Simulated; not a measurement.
A first try at a single point in a Gaussian basis of CH₃GeNS, SMILES S=[C]1[NH][GeH2]1, using the program, Python API.

Input file `ch3gens.xyz`:
```text
7

S    -1.85110   -1.81120    0.50920
C    -0.65150   -0.76330    0.20600
N     0.85300   -0.55160    0.10110
Ge   -0.02370    0.89810   -0.23490
H     1.84110   -0.97580    0.18030
H    -0.03300    1.92020    0.93520
H    -0.07350    1.21570   -1.74260
```

`energy_ch3gens.py`
```python
import sys

import dft as az
import numpy as np

geometry = az.Crystal.molecule_from_extxyz('ch3gens.xyz')

calc = (
    geometry.calculation()
    .basis(gaussian='def2-SVP')
    .functional('revpbe0')
    .forces()
)
try:
    report = calc.run().report
except az.DftError as error:
    sys.exit(f'{type(error).__name__}: {error}')

print('reference energy %16.6f eV' % report['reference_energy_ev'])
print('total energy     %16.6f eV' % report['energy_ev'])
print('occupied orbitals outside the frozen core (up, down):', report['n_occupied'], ' frozen:', report['n_frozen'], ' virtual:', report['n_virtual'])

state = report['mean_field']['state']
print(f'mean field: {state["energy"]["hartree"]:.7f} Ha, <S^2> = {abs(state["spin_squared"]):.4f}, stability: {state.get("stability", {}).get("kind")}')

symbols = [site.symbol for site in geometry.cartesian_sites]
print('forces (eV/A)')
for symbol, f in zip(symbols, report['forces_ev_ang']):
    print(f'  {symbol:2s} {f[0]:9.4f} {f[1]:9.4f} {f[2]:9.4f}')

charges = report['charge_distribution']
print('dipole moment', round(4.803205 * float(np.linalg.norm(charges['dipole_moment_e_ang'])), 3), 'D')
print('Mulliken:', [(s, round(q, 3)) for s, q in zip(symbols, charges['mulliken_charges_e'])])
```

`python energy_ch3gens.py` gives:
```text
reference energy    -69907.191134 eV
Traceback (most recent call last):
  File "energy_ch3gens.py", line 20, in <module>
    print('total energy     %16.6f eV' % report['energy_ev'])
                                         ~~~~~~^^^^^^^^^^^^^
KeyError: 'energy_ev'
```

Find the fault and give the corrected script.

The fault: the report has no such key (the free energy stands under free_energy_ev). Mended:

```diff
--- before
+++ after
@@ -19,3 +19,3 @@
 print('reference energy %16.6f eV' % report['reference_energy_ev'])
-print('total energy     %16.6f eV' % report['energy_ev'])
+print('total energy     %16.6f eV' % report['free_energy_ev'])
 print('occupied orbitals outside the frozen core (up, down):', report['n_occupied'], ' frozen:', report['n_frozen'], ' virtual:', report['n_virtual'])
```

With that change:

```console
$ python energy_ch3gens.py
reference energy    -69907.191134 eV
total energy        -69907.191134 eV
occupied orbitals outside the frozen core (up, down): [32, 32]  frozen: 0  virtual: [61, 61]
mean field: -2569.0418894 Ha, <S^2> = 0.0000, stability: minimum
forces (eV/A)
  S     0.9229   -0.0672   -0.0090
  C     2.3262   -1.5661    0.2976
  N     0.1917   -3.9170    1.0439
  Ge   -1.1523    4.5841   -0.9952
  H    -2.3957    0.1558    0.0404
  H     0.0729    0.2357   -0.5734
  H     0.0343    0.5748    0.1958
dipole moment 3.683 D
Mulliken: [('S', -0.159), ('C', 0.079), ('N', -0.429), ('Ge', 0.471), ('H', 0.164), ('H', -0.063), ('H', -0.064)]
```

Total energies depend on the basis set; only differences at equal settings carry meaning. The geometry is a force-field or estimated start, not a minimum of this method, and the basis set is short of its limit. Finished in 3.7 s on 1 thread of Arm Neoverse V2, on a shared host, peak memory 0.26 GiB.

(Lines on the test bed's own set-up are left out of the output.)
